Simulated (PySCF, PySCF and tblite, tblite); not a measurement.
# C6H9N: a path driven as pyramidal inversion, and NMR exchange, part 2 of 2

PySCF and tblite. Atoms count from 0.

### Step 7. Shieldings, saddle of leg 1: PBE0/pcSseg-1 in tetrahydrofuran

The job: settings as JSON, then the geometry in Å.

```
{"job": {"kind": "nmr", "xc": "PBE0", "basis": "pcSseg-1", "solvent": "tetrahydrofuran", "pop": false}, "charge": 0, "multiplicity": 1}
N      2.783290    -0.108258     0.847432
C      1.757952     0.356143    -0.035165
C      0.420352    -0.185717     0.289427
C     -0.366582    -0.928548     1.032864
C     -1.022766    -0.169381    -0.057643
C     -1.910538    -0.386558    -1.218104
C     -2.127743     0.788423    -0.267154
H      3.517622    -0.696534     0.520885
H      2.825388     0.237593     1.782287
H      1.683209     1.458232    -0.022441
H      2.009520     0.065802    -1.061061
H     -0.500095    -1.603895     1.841846
H     -2.628029    -1.194823    -1.191917
H     -1.546212    -0.168499    -2.212496
H     -2.988553     0.755059     0.386100
H     -1.906815     1.780960    -0.634861
```

The log of the run:

```text
coarse grid: 13160 points
cycle   1  E = -288.1929478449  dE =  1.236e+00  |g| = 4.402e-01  |ddm| = 3.633e+00
cycle   2  E = -288.1879530885  dE =  4.995e-03  |g| = 4.895e-01  |ddm| = 8.494e-01
cycle   3  E = -288.2423715486  dE = -5.442e-02  |g| = 5.091e-02  |ddm| = 4.464e-01
cycle   4  E = -288.2427868271  dE = -4.153e-04  |g| = 2.678e-02  |ddm| = 6.759e-02
cycle   5  E = -288.2429447389  dE = -1.579e-04  |g| = 8.379e-03  |ddm| = 2.855e-02
cycle   6  E = -288.2429602741  dE = -1.554e-05  |g| = 2.301e-03  |ddm| = 8.514e-03
cycle   7  E = -288.2429615515  dE = -1.277e-06  |g| = 2.899e-04  |ddm| = 2.399e-03
final grid: 126592 points
cycle   8  E = -288.2831967553  dE = -3.395e-05  |g| = 7.906e-03  |ddm| = 3.023e-02
cycle   9  E = -288.2831948147  dE =  1.941e-06  |g| = 8.645e-03  |ddm| = 1.519e-02
cycle  10  E = -288.2832123507  dE = -1.754e-05  |g| = 8.016e-04  |ddm| = 7.443e-03
cycle  11  E = -288.2832124952  dE = -1.445e-07  |g| = 1.504e-04  |ddm| = 8.397e-04
cycle  12  E = -288.2832124989  dE = -3.660e-09  |g| = 9.034e-05  |ddm| = 1.955e-04
cycle  13  E = -288.2832125007  dE = -1.885e-09  |g| = 1.473e-05  |ddm| = 8.308e-05
cycle  14  E = -288.2832125008  dE = -4.889e-11  |g| = 3.791e-06  |ddm| = 1.810e-05
converged SCF energy = -288.2832125008

GIAO shielding tensors (ppm)
atom      isotropic    diamagn.    paramagn.     s11        s22        s33       span
  0 N      262.300     315.067     -52.767    200.359    288.146    298.395     98.036
  1 C      143.741     242.195     -98.453    122.923    141.057    167.245     44.322
  2 C       44.681     257.480    -212.799    -93.177     75.599    151.623    244.800
  3 C       76.940     254.646    -177.707    -55.749    107.173    179.395    235.144
  4 C      163.216     246.324     -83.108     97.790    171.671    220.187    122.398
  5 C      182.483     253.574     -71.091    158.386    175.369    213.692     55.306
  6 C      182.660     253.531     -70.872    158.613    175.556    213.810     55.197
  7 H       30.474      29.530       0.944     23.165     26.149     42.108     18.943
  8 H       30.999      30.087       0.912     23.282     27.912     41.803     18.521
  9 H       27.084      28.520      -1.436     20.171     28.196     32.885     12.714
 10 H       27.496      28.666      -1.170     22.082     28.186     32.219     10.137
 11 H       24.774      34.242      -9.467     21.654     24.627     28.042      6.388
 12 H       31.186      30.536       0.651     25.434     28.215     39.910     14.476
 13 H       31.142      31.413      -0.271     25.359     28.595     39.473     14.114
 14 H       31.207      30.533       0.674     25.488     28.189     39.944     14.456
 15 H       31.131      31.389      -0.259     25.363     28.583     39.446     14.083
```

Run time: 18 s. Hardware: 1 thread of Arm Neoverse V1, shared host; peak memory 0.97 GiB.

In short: HOMO -6.15 eV, LUMO 0.48 eV; dipole 1.92 D.

### Step 8. Shieldings, end: PBE0/pcSseg-1 in tetrahydrofuran

The job: settings as JSON, then the geometry in Å.

```
{"job": {"kind": "nmr", "xc": "PBE0", "basis": "pcSseg-1", "solvent": "tetrahydrofuran", "pop": false}, "charge": 0, "multiplicity": 1}
N      2.774666    -0.325469     0.783108
C      1.762870     0.253682    -0.086679
C      0.422739    -0.228105     0.273005
C     -0.380797    -0.915468     1.050809
C     -1.020832    -0.167606    -0.058127
C     -1.931018    -0.384295    -1.200645
C     -2.087940     0.828484    -0.286094
H      3.688461     0.059584     0.572128
H      2.560842    -0.124441     1.753833
H      1.740978     1.361451    -0.073001
H      1.986298    -0.052568    -1.116319
H     -0.524764    -1.565356     1.878318
H     -2.679922    -1.161169    -1.139131
H     -1.569832    -0.214684    -2.205328
H     -2.940653     0.851674     0.377886
H     -1.830669     1.798931    -0.687621
```

The log of the run:

```text
coarse grid: 13160 points
cycle   1  E = -288.2037479142  dE =  1.203e+00  |g| = 4.272e-01  |ddm| = 3.636e+00
cycle   2  E = -288.2007334621  dE =  3.014e-03  |g| = 4.663e-01  |ddm| = 8.170e-01
cycle   3  E = -288.2509066329  dE = -5.017e-02  |g| = 5.428e-02  |ddm| = 4.196e-01
cycle   4  E = -288.2513882486  dE = -4.816e-04  |g| = 2.626e-02  |ddm| = 6.234e-02
cycle   5  E = -288.2515382844  dE = -1.500e-04  |g| = 8.552e-03  |ddm| = 2.773e-02
cycle   6  E = -288.2515536754  dE = -1.539e-05  |g| = 3.024e-03  |ddm| = 9.126e-03
cycle   7  E = -288.2515558835  dE = -2.208e-06  |g| = 2.625e-04  |ddm| = 2.930e-03
final grid: 126592 points
cycle   8  E = -288.2909775488  dE = -3.427e-05  |g| = 7.783e-03  |ddm| = 3.092e-02
cycle   9  E = -288.2909756367  dE =  1.912e-06  |g| = 8.498e-03  |ddm| = 1.496e-02
cycle  10  E = -288.2909928845  dE = -1.725e-05  |g| = 8.356e-04  |ddm| = 7.353e-03
cycle  11  E = -288.2909930398  dE = -1.552e-07  |g| = 1.790e-04  |ddm| = 8.506e-04
cycle  12  E = -288.2909930451  dE = -5.298e-09  |g| = 1.065e-04  |ddm| = 2.205e-04
cycle  13  E = -288.2909930477  dE = -2.636e-09  |g| = 1.470e-05  |ddm| = 9.395e-05
cycle  14  E = -288.2909930478  dE = -4.707e-11  |g| = 3.680e-06  |ddm| = 1.849e-05
converged SCF energy = -288.2909930478

GIAO shielding tensors (ppm)
atom      isotropic    diamagn.    paramagn.     s11        s22        s33       span
  0 N      241.117     313.120     -72.003    197.249    253.876    272.227     74.978
  1 C      142.295     244.390    -102.095    125.312    138.556    163.016     37.704
  2 C       48.496     257.038    -208.542    -90.513     76.475    159.526    250.039
  3 C       75.685     254.650    -178.965    -56.740    104.771    179.026    235.766
  4 C      164.402     245.634     -81.232     96.533    171.226    225.445    128.912
  5 C      182.525     253.538     -71.013    158.666    175.539    213.371     54.706
  6 C      182.741     253.342     -70.601    158.652    175.568    214.002     55.351
  7 H       30.475      27.635       2.840     22.736     26.939     41.749     19.014
  8 H       30.675      30.536       0.139     23.554     29.464     39.008     15.454
  9 H       27.171      29.656      -2.486     21.299     27.283     32.930     11.632
 10 H       27.528      28.916      -1.388     22.665     27.259     32.660      9.995
 11 H       24.690      34.080      -9.390     21.583     24.493     27.993      6.411
 12 H       31.139      30.385       0.754     25.372     28.145     39.901     14.529
 13 H       31.092      31.300      -0.208     25.299     28.522     39.456     14.157
 14 H       31.207      30.451       0.756     25.487     28.164     39.970     14.482
 15 H       31.142      31.361      -0.220     25.417     28.563     39.445     14.028
```

Wall time 18 s (1 thread of Arm Neoverse V1, shared host); peak memory 0.86 GiB.

Key values: HOMO -6.24 eV, LUMO 0.39 eV; dipole 2.17 D.

### Step 9. Kinetics and line shapes

The job: settings as JSON, then the geometry in Å.

```
{"job": {"smiles": "NCC1=CC12CC2", "charge": 0, "mult": 1, "motion": "inversion", "what": "nitrogen", "atoms": [0], "drives": [{"terms": [["t", [8, 1, 7, 0], 0.3333333333333333], ["t", [1, 7, 8, 0], 0.3333333333333333], ["t", [7, 8, 1, 0], 0.3333333333333333]], "neg": true, "n": 8}], "study": "path", "level": {"kind": "nmr", "xc": "PBE0", "basis": "pcSseg-1", "solvent": "tetrahydrofuran"}, "fields": [270, 600, 700], "first": 1, "seed": 915, "kind": "path"}, "charge": 0, "multiplicity": 1}
N      2.888386    -0.015115     0.752565
C      1.792201     0.442946    -0.085548
C      0.470724    -0.117587     0.254890
C     -0.275167    -0.895004     1.006538
C     -0.976921    -0.156132    -0.070310
C     -1.872615    -0.402451    -1.217823
C     -2.118807     0.760494    -0.259050
H      2.971150    -1.025039     0.696175
H      2.706661     0.220931     1.722723
H      1.744566     1.536519    -0.017621
H      2.029721     0.190610    -1.126039
H     -0.371647    -1.580428     1.813078
H     -2.558487    -1.237403    -1.183536
H     -1.530639    -0.167981    -2.216319
H     -2.967401     0.692982     0.407341
H     -1.939325     1.761604    -0.625660
```

The log of the run:

```text
stationary points (kcal/mol above the start)
  n  kind          group   xTB      DFT    lowest mode
  0  minimum      Cs       0.00     0.00      49.0
  1  saddle       C1       6.71     6.47    -751.2
  2  minimum      C1       1.95     1.55      52.3

GFN2-xTB energies: T/K, barrier G, reaction G (kcal/mol), k forward, k back (1/s)
 150.00     5.19     1.72   1.74e+05   2.76e+07
 200.00     5.13     1.71   2.06e+07   7.62e+08
 250.00     5.08     1.70   3.78e+08   5.83e+09
 298.15     5.03     1.70   2.55e+09   2.23e+10
 350.00     4.99     1.69   1.12e+10   6.35e+10
 400.00     4.95     1.68    3.3e+10   1.36e+11
 500.00     4.89     1.66   1.52e+11   4.02e+11

PBE0/pcSseg-1 + D3(BJ), IEF-PCM tetrahydrofuran energies: T/K, barrier G, reaction G (kcal/mol), k forward, k back (1/s)
 150.00     4.95     1.31   3.83e+05   1.57e+07
 200.00     4.90     1.31   3.72e+07   4.99e+08
 250.00     4.84     1.30   6.07e+08   4.16e+09
 298.15     4.80     1.29   3.79e+09   1.68e+10
 350.00     4.75     1.28   1.58e+10   4.98e+10
 400.00     4.71     1.27   4.44e+10    1.1e+11
 500.00     4.65     1.25   1.93e+11    3.4e+11
```

Barriers by level (kcal/mol; entropies in cal/(mol K)). Zero-point and thermal terms come from xTB in every row. ΔG‡ leaves symmetry out; the rate counts equivalent paths (a factor of 2); effective ΔG‡, where given, is the barrier that would give that rate by Eyring's equation alone:

```
                                          level   ΔE‡  with zero-point   ΔH‡  ΔS‡  ΔG‡ (298 K)  ΔE of reaction  k at 298 K (1/s)  effective ΔG‡
                                       GFN2-xTB  6.71             5.30  5.45  1.4         5.03            1.95           2.6e+09           4.62
PBE0/pcSseg-1 + D3(BJ), IEF-PCM tetrahydrofuran  6.47             5.06  5.21  1.4         4.80            1.55           3.8e+09           4.39
```

Sites that the driver pairs across this motion, and where their lines would merge (no couplings; faster rotations or exchange between molecules can average them sooner):

```
nucleus                               sites: shielding (ppm)  proton frequency (MHz)  spread (Hz)  coalescence (K)  lines at 298 K
    13C                             C2: 45.5; C2 (end): 48.5                     700          529        not given               –
     1H    H9, H10: 27.65; H9 (end): 27.17; H10 (end): 27.53                     700          335        not given               –
    13C                           C4: 163.1; C4 (end): 164.4                     700          226        not given               –
    15N                           N0: 238.0; N0 (end): 241.1                     700          220        not given               –
     1H      H7, H8: 30.43; H7 (end): 30.48; H8 (end): 30.68                     700          175        not given               –
    13C                             C3: 75.3; C3 (end): 75.7                     700           67        not given               –
     1H  H12, H14: 31.18; H12 (end): 31.14; H14 (end): 31.21                     700           47        not given               –
     1H  H13, H15: 31.11; H13 (end): 31.09; H15 (end): 31.14                     700           34         below 40               1
```

A dash: the driver gave no coalescence for this row (it judged the minor form too scarce).

Rows that set an atom against itself at the end compare its shielding in the two forms.

### Step 10. What came out

This closing draws on all 2 parts.

```
                                                 quantity                             value
barrier (PBE0/pcSseg-1 + D3(BJ), IEF-PCM tetrahydrofuran)  ΔE‡ 6.5, ΔG‡(298 K) 4.8 kcal/mol
                                       barrier (GFN2-xTB)                  ΔE‡ 6.7 kcal/mol
                                            rate at 298 K                       3.8e+09 s⁻¹
                                          end of the path       1.6 kcal/mol from the start
                  stages that failed or stayed incomplete                                 1
```

DFT puts the top 6.5 kcal/mol above the start (xTB: 6.7); the rate from the DFT barrier is 3.8e+09 s⁻¹ at 298 K. An error of 1.4 kcal/mol changes that rate tenfold. The moving atom is hydrogen and the barrier is narrow, so tunnelling, which is left out, should speed the exchange.
